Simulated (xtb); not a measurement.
# C2H6CdO (CdMe(OMe)): GFN1-xTB

Aim: the vertical ionisation energy of C2H6CdO (CdMe(OMe)) at GFN1-xTB, from 2 runs. 

The results are computed with xtb 6.7.1.

12 further runs of the same task are left out: 12 set aside as unsound or not needed.

### Step 1. The system as given

The species is C2H6CdO (10 atoms), meant as a singlet with charge 0. As SMILES, `C[O][Cd][CH3]`. Geometry: a GFN1-xTB relaxation, a rough one for these elements and not checked as a minimum.

Bond lengths: Cd1–C2 2.127 Å, Cd1–O6 2.042 Å, O6–C7 1.392 Å, C2–H3 1.086 Å, C2–H4 1.087 Å, C2–H5 1.088 Å, C7–H8 1.106 Å, C7–H9 1.105 Å, C7–H10 1.106 Å. Some angles: C2–Cd1–O6 134.3°, Cd1–O6–C7 137.5°, Cd1–C2–H3 112.7°, Cd1–C2–H4 109.2°, Cd1–C2–H5 106.4°, O6–C7–H8 113.0°, O6–C7–H9 109.1°, O6–C7–H10 112.9°, H3–C2–H4 109.3°, H3–C2–H5 109.6°.

### Step 2. Energy and gradient at GFN1-xTB

coord

```
$coord angs
    -0.6226700    -0.0448900     0.6425700  Cd
    -0.0301700    -0.6470700     2.5945900  C
    -0.8405600    -1.0994800     3.1585800  H
     0.3468500     0.2167800     3.1360700  H
     0.7705100    -1.3715000     2.4629900  H
     0.3359900     0.1143200    -1.1530600  O
     0.0574500     0.6042900    -2.4261600  C
    -0.8160300     0.1151200    -2.8966300  H
     0.9267700     0.4174900    -3.0828800  H
    -0.1281500     1.6949300    -2.4360800  H
$end
```

The run is started by

```sh
$ xtb coord --gfn 1 --json --grad -P 1 > out.txt 2> xtb.err
```

The log of the run:

```text
* xtb version 6.7.1
[...]
          :  # basis functions                  28          :
[...]
          :  # electrons                        22          :
[...]
          :  Hamiltonian                  GFN1-xTB          :
[...]
          :  net charge                          0          :
          :  unpaired electrons                  0          :
[...]
   *** convergence criteria satisfied after 11 iterations ***
[...]
         ::                     SUMMARY                     ::
         :::::::::::::::::::::::::::::::::::::::::::::::::::::
         :: total energy             -12.946757618395 Eh    ::
         :: gradient norm              0.000751894016 Eh/a0 ::
         :: HOMO-LUMO gap              3.352607839085 eV    ::
         ::.................................................::
         :: SCC energy               -13.054994607693 Eh    ::
         :: -> electrostatic           0.072103501835 Eh    ::
         :: repulsion energy           0.110603740499 Eh    ::
         :: dispersion energy         -0.002366751202 Eh    ::
         :: halogen bond corr.         0.000000000000 Eh    ::
         :: add. restraining           0.000000000000 Eh    ::
         :: total charge              -0.000000000000 e     ::
         :::::::::::::::::::::::::::::::::::::::::::::::::::::
[...]
        11        2.0000           -0.3813849             -10.3780 (HOMO)
        12                         -0.2581788              -7.0254 (LUMO)
[...]
     #   Z sym  total        # sym  WBO       # sym  WBO       # sym  WBO
 ---------------------------------------------------------------------------
     1  48 Cd   1.596 --     2 C    0.813     6 O    0.673
     2   6 C    3.973 --     3 H    0.984     4 H    0.978     5 H    0.974
                             1 Cd   0.813     6 O    0.212
     3   1 H    1.006 --     2 C    0.984
     4   1 H    1.006 --     2 C    0.978
     5   1 H    1.005 --     2 C    0.974
     6   8 O    1.964 --     7 C    1.006     1 Cd   0.673     2 C    0.212
     7   6 C    3.955 --     6 O    1.006    10 H    0.977     8 H    0.976
                             9 H    0.969
     8   1 H    1.016 --     7 C    0.976
     9   1 H    1.008 --     7 C    0.969
    10   1 H    1.016 --     7 C    0.977
 ---------------------------------------------------------------------------
[...]
          | TOTAL ENERGY              -12.946757618395 Eh   |
          | GRADIENT NORM               0.000751894016 Eh/α |
          | HOMO-LUMO GAP               3.352607839085 eV   |
           -------------------------------------------------
[...]
```

Standard error:

```text
normal termination of xtb
```

Wall time 0.034 s (1 thread of Intel Xeon Platinum 8488C (Sapphire Rapids), shared host).

### Step 3. The doublet cation, same level

start.xyz

```xyz
10
CdMe(OMe)
Cd    -0.62267000    -0.04489000     0.64257000
C     -0.03017000    -0.64707000     2.59459000
H     -0.84056000    -1.09948000     3.15858000
H      0.34685000     0.21678000     3.13607000
H      0.77051000    -1.37150000     2.46299000
O      0.33599000     0.11432000    -1.15306000
C      0.05745000     0.60429000    -2.42616000
H     -0.81603000     0.11512000    -2.89663000
H      0.92677000     0.41749000    -3.08288000
H     -0.12815000     1.69493000    -2.43608000
```

The run is started by

```sh
$ xtb start.xyz -c 1 -u 1 --grad --gfn1 > xtb.out 2> xtb.err
```

The log of the run, cut to the lines that bear on the results:

```text
* xtb version 6.7.1
[...]
[WARNING] Please study the warnings concerning your input carefully
-1- prog_main_parseArguments: The use of '--gfn1' is discouraged, please use '--gfn 1' next time
########################################################################
[...]
          :  # basis functions                  28          :
[...]
          :  # electrons                        21          :
[...]
          :  Hamiltonian                  GFN1-xTB          :
[...]
          :  net charge                          1          :
          :  unpaired electrons                  1          :
[...]
   *** convergence criteria satisfied after 12 iterations ***
[...]
         ::                     SUMMARY                     ::
         :::::::::::::::::::::::::::::::::::::::::::::::::::::
         :: total energy             -12.452060901582 Eh    ::
         :: gradient norm              0.056257720592 Eh/a0 ::
         :: HOMO-LUMO gap              4.278700704139 eV    ::
         ::.................................................::
         :: SCC energy               -12.560297890879 Eh    ::
         :: -> electrostatic           0.122454078374 Eh    ::
         :: repulsion energy           0.110603740499 Eh    ::
         :: dispersion energy         -0.002366751202 Eh    ::
         :: halogen bond corr.         0.000000000000 Eh    ::
         :: add. restraining           0.000000000000 Eh    ::
         :: total charge               1.000000000000 e     ::
         :::::::::::::::::::::::::::::::::::::::::::::::::::::
[...]
        11        1.0079           -0.6055074             -16.4767 (HOMO)
        12                         -0.4482680             -12.1980 (LUMO)
[...]
          | TOTAL ENERGY              -12.452060901582 Eh   |
          | GRADIENT NORM               0.056257720592 Eh/α |
          | HOMO-LUMO GAP               4.278700704139 eV   |
           -------------------------------------------------
[...]
```

Standard error:

```text
normal termination of xtb
```

Wall time 0.039 s (1 thread of Intel Xeon Platinum 8488C (Sapphire Rapids), shared host).

### Step 4. Outcome

At GFN1-xTB:

| quantity | value |
| --- | --- |
| singlet C2H6CdO: total energy | -12.94676 Eh |
| singlet C2H6CdO: dipole moment | 3.75 D |
| singlet C2H6CdO: HOMO energy | -10.38 eV |
| singlet C2H6CdO: LUMO energy | -7.03 eV |
| singlet C2H6CdO: HOMO–LUMO gap | 3.35 eV |
| singlet C2H6CdO: dispersion energy | -6.21 kJ/mol |
| singlet C2H6CdO: largest force on an atom | 0.018 eV/Å |
| doublet cation: total energy | -12.45206 Eh |
| doublet cation: HOMO energy (partly filled) | -16.48 eV |
| doublet cation: LUMO energy | -12.20 eV |
| doublet cation: dispersion energy | -6.21 kJ/mol |
| doublet cation: largest force on an atom | 2.039 eV/Å |
| vertical ionisation energy (to the doublet cation) | 13.461 eV |

Removing an electron at fixed nuclei costs 13.46 eV (310 kcal/mol). No empirical shift is applied, and without it xTB methods put this difference several eV too high. Mulliken charges (singlet C2H6CdO) run from -0.61 on O6 to +0.50 on Cd1.
